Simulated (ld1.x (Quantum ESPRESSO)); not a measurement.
# Nickel: generating and testing an ultrasoft potential, part 2 of 2

Task: generate the file, and judge it by its errors in other configurations, its logarithmic derivatives, its ghosts and its cutoff.

ld1.x (Quantum ESPRESSO) 7.5; PBE, scalar-relativistic. Earlier steps stand in the parts before.

### Step 3. Configuration tests

Ni.test.in reads:

```
 &input
   title='Ni', zed=28., rel=1, dft='PBE', iswitch=2,
   config='[Ar] 3d9 4s1 4p0'
 /
 &test
   file_pseudo='Ni.UPF', nconf=8,
   configts(1)='3s2 3p6 3d9 4s1 4p0',
   configts(2)='3s2 3p6 3d8 4s2 4p0',
   configts(3)='3s2 3p6 3d8 4s1 4p0',
   configts(4)='3s2 3p6 3d8 4s0 4p0',
   configts(5)='3s1 3p6 3d8 4s2 4p0',
   configts(6)='3s2 3p6 3d7 4s0 4p0',
   configts(7)='3s2 3p6 3d8.5 4s1.5 4p0',
   configts(8)='3s2 3p6 3d8 4s0 4p2'
 /
```

Command:

```console
$ ld1.x < Ni.test.in > Ni.test.out
```

Ni.test.out, the pseudopotential blocks:

```text
     ---------------------- Testing the pseudopotential ----------------------

     Ni
     scalar relativistic calculation

     atomic number is 28.00   valence charge is 18.00
     dft =PBE   lsd =0 sic =0 latt =0  beta=0.20 tr2=1.0E-14
     mesh =1195 r(mesh) =  98.77016 xmin = -7.00 dx = 0.01250

     n l     nl             e AE (Ry)        e PS (Ry)    De AE-PS (Ry)
     1 0     3S   1( 2.00)       -7.79144       -7.79135       -0.00009
     2 1     3P   1( 6.00)       -4.88542       -4.88536       -0.00006
     3 2     3D   1( 9.00)       -0.34135       -0.34128       -0.00007
     2 0     4S   1( 1.00)       -0.33017       -0.33014       -0.00003
     3 1     4P   1( 0.00)       -0.05529       -0.05528       -0.00002

     eps = 3.8E-15  iter = 10

     Etot =   -3041.194656 Ry,   -1520.597328 Ha,  -41377.561212 eV
     Etotps =  -342.691508 Ry,    -171.345754 Ha,   -4662.555489 eV

     Ekin =      71.780979 Ry,      35.890489 Ha,     976.629971 eV
     Encl =    -800.100536 Ry,    -400.050268 Ha,  -10885.922355 eV
     Ehrt =     304.644040 Ry,     152.322020 Ha,    4144.893321 eV
     Ecxc =     -33.588426 Ry,     -16.794213 Ha,    -456.993822 eV
     Epseu=     114.572435 Ry,      57.286218 Ha,    1558.837396 eV

     ---------------------- End of pseudopotential test ----------------------

     ---------------------- Testing the pseudopotential ----------------------

     Ni
     scalar relativistic calculation

     atomic number is 28.00   valence charge is 18.00
     dft =PBE   lsd =0 sic =0 latt =0  beta=0.20 tr2=1.0E-14
     mesh =1195 r(mesh) =  98.77016 xmin = -7.00 dx = 0.01250

     n l     nl             e AE (Ry)        e PS (Ry)    De AE-PS (Ry)
     1 0     3S   1( 2.00)       -8.16269       -8.17393        0.01124  !
     2 1     3P   1( 6.00)       -5.24690       -5.25689        0.00999  !
     3 2     3D   1( 8.00)       -0.65222       -0.65862        0.00640  !
     2 0     4S   1( 2.00)       -0.41473       -0.41410       -0.00063
     3 1     4P   1( 0.00)       -0.09004       -0.09040        0.00036

     eps = 5.3E-15  iter = 24

     Etot =   -3041.077413 Ry,   -1520.538706 Ha,  -41375.966038 eV
     Etotps =  -342.571307 Ry,    -171.285654 Ha,   -4660.920079 eV
     dEtot_ae =       0.117243 Ry
     dEtot_ps =       0.120200 Ry,   Delta E=      -0.002957 Ry

     Ekin =      70.281087 Ry,      35.140544 Ha,     956.222905 eV
     Encl =    -792.633510 Ry,    -396.316755 Ha,  -10784.328302 eV
     Ehrt =     298.671960 Ry,     149.335980 Ha,    4063.639036 eV
     Ecxc =     -33.065793 Ry,     -16.532896 Ha,    -449.883031 eV
     Epseu=     114.174949 Ry,      57.087474 Ha,    1553.429313 eV

     ---------------------- End of pseudopotential test ----------------------

     ---------------------- Testing the pseudopotential ----------------------

     Ni
     scalar relativistic calculation

     atomic number is 28.00   valence charge is 18.00
     dft =PBE   lsd =0 sic =0 latt =0  beta=0.20 tr2=1.0E-14
     mesh =1195 r(mesh) =  98.77016 xmin = -7.00 dx = 0.01250

     n l     nl             e AE (Ry)        e PS (Ry)    De AE-PS (Ry)
     1 0     3S   1( 2.00)       -8.83216       -8.84233        0.01016  !
     2 1     3P   1( 6.00)       -5.91742       -5.92652        0.00910  !
     3 2     3D   1( 8.00)       -1.31740       -1.32353        0.00613  !
     2 0     4S   1( 1.00)       -0.96899       -0.96822       -0.00076
     3 1     4P   1( 0.00)       -0.55731       -0.55942        0.00212

     eps = 4.4E-16  iter = 21

     Etot =   -3040.392221 Ry,   -1520.196111 Ha,  -41366.643535 eV
     Etotps =  -341.886815 Ry,    -170.943407 Ha,   -4651.607082 eV
     dEtot_ae =       0.802434 Ry
     dEtot_ps =       0.804693 Ry,   Delta E=      -0.002259 Ry

     Ekin =      69.764546 Ry,      34.882273 Ha,     949.194998 eV
     Encl =    -780.688303 Ry,    -390.344152 Ha,  -10621.805476 eV
     Ehrt =     287.055275 Ry,     143.527637 Ha,    3905.585975 eV
     Ecxc =     -32.690386 Ry,     -16.345193 Ha,    -444.775357 eV
     Epseu=     114.672054 Ry,      57.336027 Ha,    1560.192777 eV

     ---------------------- End of pseudopotential test ----------------------

     ---------------------- Testing the pseudopotential ----------------------

     Ni
     scalar relativistic calculation

     atomic number is 28.00   valence charge is 18.00
     dft =PBE   lsd =0 sic =0 latt =0  beta=0.20 tr2=1.0E-14
     mesh =1195 r(mesh) =  98.77016 xmin = -7.00 dx = 0.01250

     n l     nl             e AE (Ry)        e PS (Ry)    De AE-PS (Ry)
     1 0     3S   1( 2.00)       -9.60968       -9.61809        0.00841  !
     2 1     3P   1( 6.00)       -6.69549       -6.70321        0.00772  !
     3 2     3D   1( 8.00)       -2.08483       -2.09035        0.00552  !
     2 0     4S   1( 0.00)       -1.59120       -1.58997       -0.00122
     3 1     4P   1( 0.00)       -1.10409       -1.11041        0.00632  !

     eps = 8.1E-15  iter = 13

     Etot =   -3039.116953 Ry,   -1519.558476 Ha,  -41349.292622 eV
     Etotps =  -340.612452 Ry,    -170.306226 Ha,   -4634.268491 eV
     dEtot_ae =       2.077703 Ry
     dEtot_ps =       2.079056 Ry,   Delta E=      -0.001353 Ry

     Ekin =      68.663849 Ry,      34.331925 Ha,     934.219264 eV
     Encl =    -766.787636 Ry,    -383.393818 Ha,  -10432.677269 eV
     Ehrt =     274.287980 Ry,     137.143990 Ha,    3731.878084 eV
     Ecxc =     -32.298431 Ry,     -16.149216 Ha,    -439.442544 eV
     Epseu=     115.521786 Ry,      57.760893 Ha,    1571.753974 eV

     ---------------------- End of pseudopotential test ----------------------

     ---------------------- Testing the pseudopotential ----------------------

     Ni
     scalar relativistic calculation

     atomic number is 28.00   valence charge is 18.00
     dft =PBE   lsd =0 sic =0 latt =0  beta=0.20 tr2=1.0E-14
     mesh =1195 r(mesh) =  98.77016 xmin = -7.00 dx = 0.01250

     n l     nl             e AE (Ry)        e PS (Ry)    De AE-PS (Ry)
     1 0     3S   1( 1.00)       -9.43918       -9.51419        0.07501  !
     2 1     3P   1( 6.00)       -6.50829       -6.59123        0.08295  !
     3 2     3D   1( 8.00)       -1.83761       -1.90899        0.07138  !
     2 0     4S   1( 2.00)       -1.10929       -1.10600       -0.00330
     3 1     4P   1( 0.00)       -0.64687       -0.63513       -0.01174  !

     eps = 3.2E-15  iter = 23

     Etot =   -3032.301928 Ry,   -1516.150964 Ha,  -41256.569491 eV
     Etotps =  -333.746042 Ry,    -166.873021 Ha,   -4540.846230 eV
     dEtot_ae =       8.892727 Ry
     dEtot_ps =       8.945465 Ry,   Delta E=      -0.052738 Ry

     Ekin =      64.135548 Ry,      32.067774 Ha,     872.608587 eV
     Encl =    -763.871068 Ry,    -381.935534 Ha,  -10392.995334 eV
     Ehrt =     276.856012 Ry,     138.428006 Ha,    3766.817939 eV
     Ecxc =     -31.698119 Ry,     -15.849059 Ha,    -431.274876 eV
     Epseu=     120.831584 Ry,      60.415792 Ha,    1643.997454 eV

     ---------------------- End of pseudopotential test ----------------------

     ---------------------- Testing the pseudopotential ----------------------

     Ni
     scalar relativistic calculation

     atomic number is 28.00   valence charge is 18.00
     dft =PBE   lsd =0 sic =0 latt =0  beta=0.20 tr2=1.0E-14
     mesh =1195 r(mesh) =  98.77016 xmin = -7.00 dx = 0.01250

     n l     nl             e AE (Ry)        e PS (Ry)    De AE-PS (Ry)
     1 0     3S   1( 2.00)      -11.06764      -11.10281        0.03517  !
     2 1     3P   1( 6.00)       -8.13681       -8.16807        0.03126  !
     3 2     3D   1( 7.00)       -3.45909       -3.48511        0.02602  !
     2 0     4S   1( 0.00)       -2.46040       -2.45806       -0.00234
     3 1     4P   1( 0.00)       -1.87049       -1.92157        0.05107  !

     eps = 9.2E-15  iter = 30

     Etot =   -3036.363194 Ry,   -1518.181597 Ha,  -41311.825830 eV
     Etotps =  -337.843478 Ry,    -168.921739 Ha,   -4596.594682 eV
     dEtot_ae =       4.831461 Ry
     dEtot_ps =       4.848030 Ry,   Delta E=      -0.016568 Ry

     Ekin =      64.581276 Ry,      32.290638 Ha,     878.673027 eV
     Encl =    -739.127855 Ry,    -369.563927 Ha,  -10056.346767 eV
     Ehrt =     251.662344 Ry,     125.831172 Ha,    3424.040624 eV
     Ecxc =     -30.905095 Ry,     -15.452547 Ha,    -420.485237 eV
     Epseu=     115.945851 Ry,      57.972926 Ha,    1577.523672 eV

     ---------------------- End of pseudopotential test ----------------------

     ---------------------- Testing the pseudopotential ----------------------

     Ni
     scalar relativistic calculation

     atomic number is 28.00   valence charge is 18.00
     dft =PBE   lsd =0 sic =0 latt =0  beta=0.20 tr2=1.0E-14
     mesh =1195 r(mesh) =  98.77016 xmin = -7.00 dx = 0.01250

     n l     nl             e AE (Ry)        e PS (Ry)    De AE-PS (Ry)
     1 0     3S   1( 2.00)       -7.96282       -7.96691        0.00409
     2 1     3P   1( 6.00)       -5.05242       -5.05609        0.00367
     3 2     3D   1( 8.50)       -0.48391       -0.48586        0.00195
     2 0     4S   1( 1.50)       -0.37029       -0.36983       -0.00046
     3 1     4P   1( 0.00)       -0.07149       -0.07134       -0.00014

     eps = 1.1E-15  iter = 25

     Etot =   -3041.164337 Ry,   -1520.582168 Ha,  -41377.148706 eV
     Etotps =  -342.660619 Ry,    -171.330309 Ha,   -4662.135226 eV
     dEtot_ae =       0.030319 Ry
     dEtot_ps =       0.030889 Ry,   Delta E=      -0.000570 Ry

     Ekin =      71.086411 Ry,      35.543206 Ha,     967.179899 eV
     Encl =    -796.675374 Ry,    -398.337687 Ha,  -10839.320651 eV
     Ehrt =     301.880744 Ry,     150.940372 Ha,    4107.296758 eV
     Ecxc =     -33.351286 Ry,     -16.675643 Ha,    -453.767368 eV
     Epseu=     114.398886 Ry,      57.199443 Ha,    1556.476136 eV

     ---------------------- End of pseudopotential test ----------------------

     ---------------------- Testing the pseudopotential ----------------------

     Ni
     scalar relativistic calculation

     atomic number is 28.00   valence charge is 18.00
     dft =PBE   lsd =0 sic =0 latt =0  beta=0.20 tr2=1.0E-14
     mesh =1195 r(mesh) =  98.77016 xmin = -7.00 dx = 0.01250

     n l     nl             e AE (Ry)        e PS (Ry)    De AE-PS (Ry)
     1 0     3S   1( 2.00)       -8.43277       -8.45373        0.02096  !
     2 1     3P   1( 6.00)       -5.51766       -5.58242        0.06476  !
     3 2     3D   1( 8.00)       -0.91464       -0.95938        0.04475  !
     2 0     4S   1( 0.00)       -0.57727       -0.58722        0.00995  !
     3 1     4P   1( 2.00)       -0.20709       -0.20271       -0.00438

     eps = 1.0E-15  iter = 26

     Etot =   -3040.379002 Ry,   -1520.189501 Ha,  -41366.463673 eV
     Etotps =  -341.842507 Ry,    -170.921254 Ha,   -4651.004248 eV
     dEtot_ae =       0.815654 Ry
     dEtot_ps =       0.849001 Ry,   Delta E=      -0.033346 Ry

     Ekin =      72.097325 Ry,      36.048662 Ha,     980.934075 eV
     Encl =    -783.402309 Ry,    -391.701154 Ha,  -10658.731405 eV
     Ehrt =     293.385903 Ry,     146.692952 Ha,    3991.718569 eV
     Ecxc =     -32.950634 Ry,     -16.475317 Ha,    -448.316216 eV
     Epseu=     109.027208 Ry,      54.513604 Ha,    1483.390728 eV

     ---------------------- End of pseudopotential test ----------------------
```

The tests as a table, with energies relative to 3s2 3p6 3d9 4s1 4p0.

```tsv
valence configuration	charge	ΔE all-electron (eV)	error AE − PS (meV)
3s2 3p6 3d8 4s2 4p0	0	1.595	-40
3s2 3p6 3d8 4s1 4p0	+1	10.918	-31
3s2 3p6 3d8 4s0 4p0	+2	28.269	-18
3s1 3p6 3d8 4s2 4p0	+1	120.992	-718
3s2 3p6 3d7 4s0 4p0	+3	65.735	-225
3s2 3p6 3d8.5 4s1.5 4p0	0	0.413	-7.8
3s2 3p6 3d8 4s0 4p2	0	11.098	-454
```

### Step 4. Logarithmic derivatives

Taken from the files of the generation run. The phase is arctan(r·u′/u) with u = r·R, unwrapped, with energies in Ry. A pole is an energy at which the radial function vanishes at the test radius. The pseudo phase is shifted by a multiple of π to meet the all-electron one at the reference energy. Levels narrower than the energy grid can be missing from the poles. Left out: s, p, where the overlap operator is not positive , so their phases aren't trusted. The last column is the largest difference on the grid between −1 and +1 Ry.

| channel | radius (bohr) | reference (Ry) | poles AE | poles PS | window around the reference with phases within 0.05 rad (Ry) | largest difference near zero (rad) |
| --- | --- | --- | --- | --- | --- | --- |
| d | 1.65 | -0.34 | 0.44 | 0.44 | the whole range | 0.000 |

Phases (rad) along the scan:

```
E (Ry)    d AE    d PS
-10.00   1.383   1.383
 -9.52   1.378   1.378
 -9.04   1.373   1.373
 -8.56   1.368   1.368
 -8.08   1.362   1.362
 -7.60   1.356   1.356
 -7.12   1.349   1.349
 -6.64   1.341   1.341
 -6.16   1.333   1.333
 -5.68   1.323   1.323
 -5.20   1.312   1.312
 -4.72   1.298   1.298
 -4.24   1.283   1.283
 -3.76   1.264   1.264
 -3.28   1.239   1.239
 -2.80   1.207   1.207
 -2.32   1.160   1.160
 -1.84   1.085   1.085
 -1.36   0.937   0.937
 -0.88   0.510   0.510
 -0.40  -0.766  -0.765
  0.08  -1.407  -1.407
  0.56  -1.607  -1.607
  1.04  -1.708  -1.708
  1.52  -1.780  -1.780
  2.00  -1.841  -1.841
  2.48  -1.903  -1.903
  2.96  -1.974  -1.974
  3.44  -2.063  -2.062
  3.92  -2.183  -2.183
  4.40  -2.362  -2.359
  4.88  -2.639  -2.631
```

### Step 5. Plane-wave convergence, by spherical Bessel functions

A separate test, outside the generator: the pseudo-atom's Hamiltonian at the reference potential is diagonalised in spherical Bessel functions j_l(qr) that vanish at 20 bohr, with q² up to the cutoff.

No cutoffs are read. The overlap operator is not positive in s, p (lowest eigenvalue -2.382), so the test is not defined there. The ghost test is not conclusive.

### Step 6. Results

The summary covers parts 1 to 2.

```
                                                quantity                              value
                                                 cutoffs                     not determined
                                            bound ghosts                     not determined
                            largest test error (AE − PS)  -718 meV, for 3s1 3p6 3d8 4s2 4p0
largest phase difference near zero energy, channels read                          0.000 rad
         lowest eigenvalue of the overlap (Bessel basis)                         -2.382 (p)
               density cutoff estimated by the generator                             364 Ry
```

What this shows: The overlap operator is not positive definite in s, p, so a plane-wave run would break down once the basis is large enough. By total energies transferability is poor: the largest error is 718 meV on 121.0 eV, for 3s1 3p6 3d8 4s2 4p0. That test lies far up in energy; among those under 40 eV, nearer to bonding, the largest error is 454 meV. No cutoffs are read. Ghosts could not be judged. Near zero energy the phases of the channels with partial waves that could be evaluated agree within 0.001 rad. These are tests on the free atom; a crystal test is still owed.

Time and hardware: the run behind this took 2.2 s of wall time on one thread (processor not recorded).
